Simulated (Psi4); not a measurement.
# r2SCAN/6-31G(d) (spherical functions) run of SiPH5O2 (SMILES O[SiH2]OP), part 2 of 2

Psi4 1.11. The steps go on from the part before.

### 3 The doublet cation

The input, h5o2psi.xyz:

```xyz
9
H5O2PSi
O     -0.307900     1.144300    -1.642900
Si     0.817700     0.562000    -0.606400
O      0.302400    -0.778100     0.201800
P     -0.942200    -0.834900     1.277600
H     -0.998700     1.706900    -1.290600
H      1.170600     1.605300     0.391300
H      1.964500     0.123500    -1.421100
H     -0.305900    -1.590900     2.302600
H     -1.612000    -1.984300     0.770600
```

The input, h5o2psi.py:

```python
import psi4

psi4.set_memory(2200000000)
psi4.set_num_threads(1)
psi4.set_output_file('output.dat', False)

with open('h5o2psi.xyz') as f:
    atoms = ''.join(f.readlines()[2:])
mol = psi4.geometry('1 2\n' + atoms + 'symmetry c1\nno_reorient\nno_com')

psi4.set_options({
    'basis': '6-31G*',
    'reference': 'uks',
    'puream': True,
    'e_convergence': 1e-09,
    'd_convergence': 1e-08,
    'scf_type': 'pk',
    'dft_radial_points': 99,
    'dft_spherical_points': 590,
    'maxiter': 100,
})

e, wfn = psi4.gradient("r2scan", molecule=mol, return_wfn=True)
psi4.oeprop(wfn, "MAYER_INDICES", "LOWDIN_CHARGES", "MULLIKEN_CHARGES", title="R2SCAN")
print('gradient / Eh bohr^-1')
print(e.np.round(6))
print(f'energy = {wfn.energy():.10f} Eh')
for k, v in sorted(psi4.core.scalar_variables().items()):
    print(f'{k:45s} {v:18.10f}')
```

Launch:

```sh
$ python h5o2psi.py
```

output.dat:

```text
Psi4 1.11 release

gradient() will perform analytic gradient computation.

   => Loading Basis Set <=

    Name: 6-31G*
    Role: ORBITAL
    Keyword: BASIS

         ---------------------------------------------------------
                                   SCF
                              UKS Reference
                        1 Threads,   2098 MiB Core
         ---------------------------------------------------------

  ==> Geometry <==

    Molecular point group: c1
    Full point group: C1

    Geometry (in Angstrom), charge = 1, multiplicity = 2:

       Center              X                  Y                   Z               Mass
    ------------   -----------------  -----------------  -----------------  -----------------
         O           -0.307900000000     1.144300000000    -1.642900000000    15.994914619570
         SI           0.817700000000     0.562000000000    -0.606400000000    27.976926534650
         O            0.302400000000    -0.778100000000     0.201800000000    15.994914619570
[... 5 lines of this table left out ...]
         H           -1.612000000000    -1.984300000000     0.770600000000     1.007825032230

  Running in c1 symmetry.

  Rotational constants: A =      0.36843  B =      0.08070  C =      0.07116 [cm^-1]
  Rotational constants: A =  11045.33241  B =   2419.23125  C =   2133.39782 [MHz]
  Nuclear repulsion =  233.152845558399036

  Charge       = 1
  Multiplicity = 2
  Electrons    = 49
  Nalpha       = 25
  Nbeta        = 24

  ==> Algorithm <==

  SCF Algorithm Type is PK.
  DIIS enabled.
  MOM disabled.
  Fractional occupation disabled.
  Guess Type is SAD.
  Energy threshold   = 1.00e-09
  Density threshold  = 1.00e-08
  Integral threshold = 1.00e-12

  ==> Primary Basis <==

  Basis Set: 6-31G*
    Blend: 6-31G*
    Number of shells: 38
    Number of basis functions: 74
    Number of Cartesian functions: 78
    Spherical Harmonics?: true
    Max angular momentum: 2

  ==> DFT Potential <==

   => LibXC <=

    Version 7.1.2

   => Composite Functional: R2SCAN <=

    r2SCAN Meta-GGA XC Functional  (0.1021/acs.jpclett.0c02405)

    Deriv               =              1
    GGA                 =           TRUE
    Meta                =           TRUE

    Exchange Hybrid     =          FALSE
    MP2 Hybrid          =          FALSE

   => Exchange Functionals <=

    1.0000   XC_MGGA_X_R2SCAN

   => Correlation Functionals <=

    1.0000   XC_MGGA_C_R2SCAN

   => LibXC Density Thresholds  <==

    XC_MGGA_C_R2SCAN:  1.00E-15
    XC_MGGA_X_R2SCAN:  1.00E-11

   => Molecular Quadrature <=

    Radial Scheme          =       TREUTLER
    Pruning Scheme         =           NONE
    Nuclear Scheme         =       TREUTLER

    Blocking Scheme        =         OCTREE
    BS radius alpha        =              1
    Pruning alpha          =              1
    Radial Points          =             99
    Spherical Points       =            590
    Total Points           =         499394
    Total Blocks           =           3572
    Max Points             =            256
    Max Functions          =             72
    Weights Tolerance      =       1.00E-15

  ==> Integral Setup <==

  Using in-core PK algorithm.
   Calculation information:
      Number of atoms:                   9
      Number of AO shells:              38
      Number of primitives:            104
      Number of atomic orbitals:        78
      Number of basis functions:        74

      Integral cutoff                 1.00e-12
      Number of threads:                 1

  Performing in-core PK
  Using 7703400 doubles for integral storage.
  We computed 243099 shell quartets total.
  Whereas there are 274911 unique shell quartets.

  ==> DiskJK: Disk-Based J/K Matrices <==

    J tasked:                  Yes
    K tasked:                   No
    wK tasked:                  No
    Memory [MiB]:              228
    Schwarz Cutoff:          1E-12

  Cached 50.0% of DFT collocation blocks in 1.055 [GiB].

  Minimum eigenvalue in the overlap matrix is 1.3935263888E-02.
  Reciprocal condition number of the overlap matrix is 3.3228894075E-03.
    Using symmetric orthogonalization.

  ==> Pre-Iterations <==

  SCF Guess: Superposition of Atomic Densities via on-the-fly atomic UHF (no occupation information).

   -------------------------
    Irrep   Nso     Nmo
   -------------------------
     A         74      74
   -------------------------
    Total      74      74
   -------------------------

  ==> Iterations <==

                        Total Energy        Delta E     RMS |[F,P]|

   @UKS iter SAD:  -783.75686684965478   -7.83757e+02   0.00000e+00
   @UKS iter   1:  -783.55227437161022    2.04592e-01   1.13594e-02 DIIS/ADIIS
   @UKS iter   2:  -779.10668766191657    4.44559e+00   3.24610e-02 DIIS/ADIIS
   @UKS iter   3:  -783.68196822783705   -4.57528e+00   8.23747e-03 DIIS/ADIIS
   @UKS iter   4:  -783.79858533061361   -1.16617e-01   4.30135e-03 DIIS/ADIIS
   @UKS iter   5:  -783.75448121430202    4.41041e-02   3.60667e-03 DIIS/ADIIS
   @UKS iter   6:  -783.84052345854559   -8.60422e-02   9.21088e-04 DIIS/ADIIS
   @UKS iter   7:  -783.84452284204815   -3.99938e-03   3.05741e-04 DIIS/ADIIS
   @UKS iter   8:  -783.84440036924525    1.22473e-04   3.06658e-04 DIIS/ADIIS
   @UKS iter   9:  -783.84478955681868   -3.89188e-04   1.41823e-04 DIIS/ADIIS
   @UKS iter  10:  -783.84490749310203   -1.17936e-04   3.48737e-05 DIIS
   @UKS iter  11:  -783.84491417731886   -6.68422e-06   9.89151e-06 DIIS
   @UKS iter  12:  -783.84491455693853   -3.79620e-07   4.31614e-06 DIIS
   @UKS iter  13:  -783.84491467550743   -1.18569e-07   8.42797e-07 DIIS
   @UKS iter  14:  -783.84491467774399   -2.23656e-09   2.89255e-07 DIIS
   @UKS iter  15:  -783.84491467819930   -4.55316e-10   6.25090e-08 DIIS
   @UKS iter  16:  -783.84491467822261   -2.33058e-11   1.88733e-08 DIIS
   @UKS iter  17:  -783.84491467822386   -1.25056e-12   8.72685e-09 DIIS
  Energy and wave function converged.

  ==> Post-Iterations <==

   Electrons on quadrature grid:
      Nalpha   =   25.0000001526 ; deviation = 1.526e-07
      Nbeta    =   24.0000000650 ; deviation = 6.497e-08
      Ntotal   =   49.0000002176 ; deviation = 2.176e-07

   @Spin Contamination Metric:   3.681767077E-03
   @S^2 Expected:                7.500000000E-01
   @S^2 Observed:                7.536817671E-01
   @S   Expected:                5.000000000E-01
   @S   Observed:                5.000000000E-01

    Orbital Energies [Eh]
    ---------------------

    Alpha Occupied:

       1A    -77.083349     2A    -66.063009     3A    -19.260264
       4A    -19.161946     5A     -6.791178     6A     -5.438837
       7A     -4.938513     8A     -4.934615     9A     -4.932358
[... 4 lines of this table left out ...]
      22A     -0.532579    23A     -0.516279    24A     -0.486256
      25A     -0.479874

    Alpha Virtual:

      26A     -0.272241    27A     -0.225485    28A     -0.152213
      29A     -0.119909    30A     -0.112525    31A     -0.063372
      32A     -0.050871    33A     -0.023341    34A      0.039899
[... 12 lines of this table left out ...]
      71A      2.243732    72A      2.279256    73A      2.355357
      74A      2.479767

    Beta Occupied:

       1A    -77.080544     2A    -66.063042     3A    -19.251361
       4A    -19.160681     5A     -6.788983     6A     -5.438870
       7A     -4.935518     8A     -4.930417     9A     -4.928675
[... 4 lines of this table left out ...]
      22A     -0.523193    23A     -0.481676    24A     -0.473541

    Beta Virtual:

      25A     -0.455996    26A     -0.252087    27A     -0.201573
      28A     -0.148663    29A     -0.111100    30A     -0.107946
      31A     -0.057116    32A     -0.046926    33A     -0.019363
[... 13 lines of this table left out ...]
      73A      2.368339    74A      2.484010

    Final Occupation by Irrep:
              A
    DOCC [    24 ]
    SOCC [     1 ]
    NA   [    25 ]
    NB   [    24 ]

  @UKS Final Energy:  -783.84491467822386

   => Energetics <=

    Nuclear Repulsion Energy =            233.1528455583990365
    One-Electron Energy =               -1536.1901169901257163
    Two-Electron Energy =                 582.0822425034782555
    DFT Exchange-Correlation Energy =     -62.8898857499754698
    Empirical Dispersion Energy =           0.0000000000000000
    VV10 Nonlocal Energy =                  0.0000000000000000
    Total Energy =                       -783.8449146782238586

  UHF NO Occupations:
  HONO-2 :   23  A 1.9996888
  HONO-1 :   24  A 1.9988345
  HONO-0 :   25  A 1.0000000
  LUNO+0 :   26  A 0.0011655
  LUNO+1 :   27  A 0.0003112
  LUNO+2 :   28  A 0.0001047
  LUNO+3 :   29  A 0.0000860

Computation Completed

Properties will be evaluated at   0.000000,   0.000000,   0.000000 [a0]

Properties computed using the SCF density matrix

 Multipole Moments:

 ------------------------------------------------------------------------------------
     Multipole            Electronic (a.u.)      Nuclear  (a.u.)        Total (a.u.)
 ------------------------------------------------------------------------------------

 L = 1.  Multiply by 2.5417464519 to convert [e a0] to [Debye]
 Dipole X            :          3.6341341           -4.7445354           -1.1104013
 Dipole Y            :          3.0645456           -3.5250951           -0.4605495
 Dipole Z            :          1.8715597           -0.1919962            1.6795635
 Magnitude           :                                                    2.0654371

 ------------------------------------------------------------------------------------

	total time  =        119 seconds =       1.98 minutes

         ------------------------------------------------------------
                                   SCF GRAD
         ------------------------------------------------------------

  ==> Geometry <==

    Molecular point group: c1
    Full point group: C1

    Geometry (in Angstrom), charge = 1, multiplicity = 2:

       Center              X                  Y                   Z               Mass
    ------------   -----------------  -----------------  -----------------  -----------------
         O           -0.307900000000     1.144300000000    -1.642900000000    15.994914619570
         SI           0.817700000000     0.562000000000    -0.606400000000    27.976926534650
         O            0.302400000000    -0.778100000000     0.201800000000    15.994914619570
[... 5 lines of this table left out ...]
         H           -1.612000000000    -1.984300000000     0.770600000000     1.007825032230

  Nuclear repulsion =  233.152845558399036

  ==> Basis Set <==

  Basis Set: 6-31G*
    Blend: 6-31G*
    Number of shells: 38
    Number of basis functions: 74
    Number of Cartesian functions: 78
    Spherical Harmonics?: true
    Max angular momentum: 2

  ==> DirectJKGrad: Integral-Direct SCF Gradients <==

    Gradient:                    1
    J tasked:                  Yes
    K tasked:                   No
    wK tasked:                  No
    Integrals threads:           1
    Schwarz Cutoff:          1E-12

  ==> DFT Potential <==

   => LibXC <=

    Version 7.1.2

   => Composite Functional: R2SCAN <=

    r2SCAN Meta-GGA XC Functional  (0.1021/acs.jpclett.0c02405)

    Deriv               =              1
    GGA                 =           TRUE
    Meta                =           TRUE

    Exchange Hybrid     =          FALSE
    MP2 Hybrid          =          FALSE

   => Exchange Functionals <=

    1.0000   XC_MGGA_X_R2SCAN

   => Correlation Functionals <=

    1.0000   XC_MGGA_C_R2SCAN

   => LibXC Density Thresholds  <==

    XC_MGGA_C_R2SCAN:  1.00E-15
    XC_MGGA_X_R2SCAN:  1.00E-11

   => Molecular Quadrature <=

    Radial Scheme          =       TREUTLER
    Pruning Scheme         =           NONE
    Nuclear Scheme         =       TREUTLER

    Blocking Scheme        =         OCTREE
    BS radius alpha        =              1
    Pruning alpha          =              1
    Radial Points          =             99
    Spherical Points       =            590
    Total Points           =         499394
    Total Blocks           =           3572
    Max Points             =            256
    Max Functions          =             72
    Weights Tolerance      =       1.00E-15

  -Total Gradient:
     Atom            X                  Y                   Z
    ------   -----------------  -----------------  -----------------
       1       -0.005806293428     0.008743538684    -0.004998629087
       2       -0.027518347488    -0.037873436908     0.043044017286
       3        0.033689245868     0.007123634902    -0.036815737842
[... 5 lines of this table left out ...]
       9        0.013536476551    -0.011820374213     0.004419610642

	total time  =         14 seconds =       0.23 minutes

Properties will be evaluated at   0.000000,   0.000000,   0.000000 [a0]

Properties computed using the R2SCAN density matrix

  Mulliken Charges: (a.u.)
   Center  Symbol    Alpha    Beta     Spin     Total
       1     O     4.36207  4.31506  0.04701 -0.67713
       2    SI     6.55209  6.57131 -0.01922  0.87661
       3     O     4.40137  4.14035  0.26102 -0.54172
[... 5 lines of this table left out ...]
       9     H     0.45714  0.40972  0.04742  0.13315

   Total alpha = 25.00000, Total beta = 24.00000, Total charge =  1.00000

  Lowdin Charges: (a.u.)
   Center  Symbol    Alpha    Beta     Spin     Total
       1     O     4.25822  4.21211  0.04611 -0.47033
       2    SI     6.71146  6.69127  0.02019  0.59727
       3     O     4.31515  4.04799  0.26716 -0.36314
[... 5 lines of this table left out ...]
       9     H     0.46499  0.42542  0.03958  0.10959

  Total alpha = 25.00000, Total beta = 24.00000, Total charge =  1.00000

  Mayer Bond Indices:

  Total Bond Index:
  Irrep: 1 Size: 9 x 9

                 1                   2                   3                   4                   5

    1     0.00000000000000     1.12099817473704     0.03003576982757     0.06541886994271     0.72386854051860
    2     1.12099817473704     0.00000000000000     0.81746989485923     0.05951403771656     0.01887932513212
    3     0.03003576982757     0.81746989485923     0.00000000000000     1.10758188136806     0.00022648797676
[... 5 lines of this table left out ...]
    9     0.00448151913428     0.00703787974963     0.02038944121879     0.90185308981648     0.00017136898051

                 6                   7                   8                   9

    1     0.01239754747839     0.00467844083646     0.00510397248044     0.00448151913428
    2     0.86513204892755     0.91755015332346     0.00349229717134     0.00703787974963
    3     0.01376919081397     0.00645354328729     0.02265334353529     0.02038944121879
[... 5 lines of this table left out ...]
    9     0.00509309654214     0.00494689750319     0.00699291764286     0.00000000000000

  Alpha Contribution:
  Irrep: 1 Size: 9 x 9

                 1                   2                   3                   4                   5

    1     0.00000000000000     0.55685776860470     0.00457691432157     0.01021693529916     0.36273682596308
    2     0.55685776860470     0.00000000000000     0.39471332104215     0.01184310070983     0.00920435006468
    3     0.00457691432157     0.39471332104215     0.00000000000000     0.44431698124060    -0.00006910720963
[... 5 lines of this table left out ...]
    9    -0.00016686472541     0.00178427287587     0.00666817981983     0.47195780338765    -0.00000599434773

                 6                   7                   8                   9

    1     0.01044248968124     0.00201113343714     0.00045998082233    -0.00016686472541
    2     0.45620203075744     0.47372879972376     0.00151357468054     0.00178427287587
    3     0.00610514937080     0.00089633527115     0.00679515599212     0.00666817981983
[... 5 lines of this table left out ...]
    9     0.00005967722653     0.00025542772978    -0.00076596381906     0.00000000000000

  Beta Contribution:
  Irrep: 1 Size: 9 x 9

                 1                   2                   3                   4                   5

    1     0.00000000000000     0.56414040613234     0.02545885550599     0.05520193464355     0.36113171455552
    2     0.56414040613234     0.00000000000000     0.42275657381709     0.04767093700673     0.00967497506745
    3     0.02545885550599     0.42275657381709     0.00000000000000     0.66326490012746     0.00029559518639
[... 5 lines of this table left out ...]
    9     0.00464838385970     0.00525360687375     0.01372126139896     0.42989528642884     0.00017736332823

                 6                   7                   8                   9

    1     0.00195505779715     0.00266730739933     0.00464399165811     0.00464838385970
    2     0.40893001817011     0.44382135359970     0.00197872249080     0.00525360687375
    3     0.00766404144317     0.00555720801614     0.01585818754317     0.01372126139896
[... 5 lines of this table left out ...]
    9     0.00503341931561     0.00469146977341     0.00775888146192     0.00000000000000

  Atomic Valences:

 #  #
 Irrep: 1
      1:    1.966982834955489
      2:    3.810073811616931
      3:    2.018579552886960
      4:    3.141768043580017
      5:    0.750267767468982
      6:    0.967227272682939
      7:    0.984114112657366
      8:    0.953916466395941
      9:    0.950966210587877
```

On the terminal:

```text
gradient / Eh bohr^-1
[[-0.005806  0.008744 -0.004999]
 [-0.027518 -0.037873  0.043044]
 [ 0.033689  0.007124 -0.036816]
 [-0.027449  0.050475  0.010175]
 [ 0.010975 -0.008934  0.001067]
 [ 0.000897  0.002877 -0.004308]
 [ 0.000117  0.004153 -0.003494]
 [ 0.001799 -0.014528 -0.009072]
 [ 0.013536 -0.01182   0.00442 ]]
energy = -783.8449146782 Eh
CURRENT ENERGY                                   -783.8449146782
CURRENT REFERENCE ENERGY                         -783.8449146782
DD SOLVATION ENERGY                                 0.0000000000
DFT FUNCTIONAL TOTAL ENERGY                      -783.8449146782
DFT TOTAL ENERGY                                 -783.8449146782
DFT VV10 ENERGY                                     0.0000000000
DFT XC ENERGY                                     -62.8898857500
GRID ELECTRONS ALPHA                               25.0000001526
GRID ELECTRONS BETA                                24.0000000650
GRID ELECTRONS TOTAL                               49.0000002176
NUCLEAR REPULSION ENERGY                          233.1528455584
ONE-ELECTRON ENERGY                             -1536.1901169901
PCM POLARIZATION ENERGY                             0.0000000000
PE ENERGY                                           0.0000000000
SCF ITERATION ENERGY                             -783.8449146782
SCF ITERATIONS                                     17.0000000000
SCF TOTAL ENERGY                                 -783.8449146782
TWO-ELECTRON ENERGY                               582.0822425035
XC GRID RADIAL POINTS                              99.0000000000
XC GRID SPHERICAL POINTS                          590.0000000000
XC GRID TOTAL POINTS                           499394.0000000000
```

Wall time 2.3 min (1 thread of Intel Xeon Platinum 8259CL at 2.50GHz (Skylake/Cascade Lake), shared host); peak memory 1.4 GiB.

### 4 Outcome

The summary covers parts 1 to 2.

At r2SCAN/6-31G* (spherical functions):

```
                                          quantity          value
                     singlet SiPH5O2: total energy  -784.19064 Eh
                    singlet SiPH5O2: dipole moment         1.45 D
                      singlet SiPH5O2: HOMO energy       -6.19 eV
                      singlet SiPH5O2: LUMO energy       -0.65 eV
                    singlet SiPH5O2: HOMO–LUMO gap        5.54 eV
         singlet SiPH5O2: largest force on an atom     0.683 eV/Å
                      doublet cation: total energy  -783.84491 Eh
doublet cation: HOMO energy (highest over α and β)      -12.89 eV
 doublet cation: LUMO energy (lowest over α and β)      -12.41 eV
                              doublet cation: ⟨S²⟩          0.754
          doublet cation: largest force on an atom     3.270 eV/Å
vertical ionisation energy (to the doublet cation)       9.408 eV
```

In words: Removing an electron at fixed nuclei costs 9.41 eV (217 kcal/mol). The largest force (singlet SiPH5O2) is 0.68 eV/Å: the shape isn't a stationary point for this species at this level. The negative HOMO energy of the first species, 6.19 eV, lies 3.22 eV below that difference.
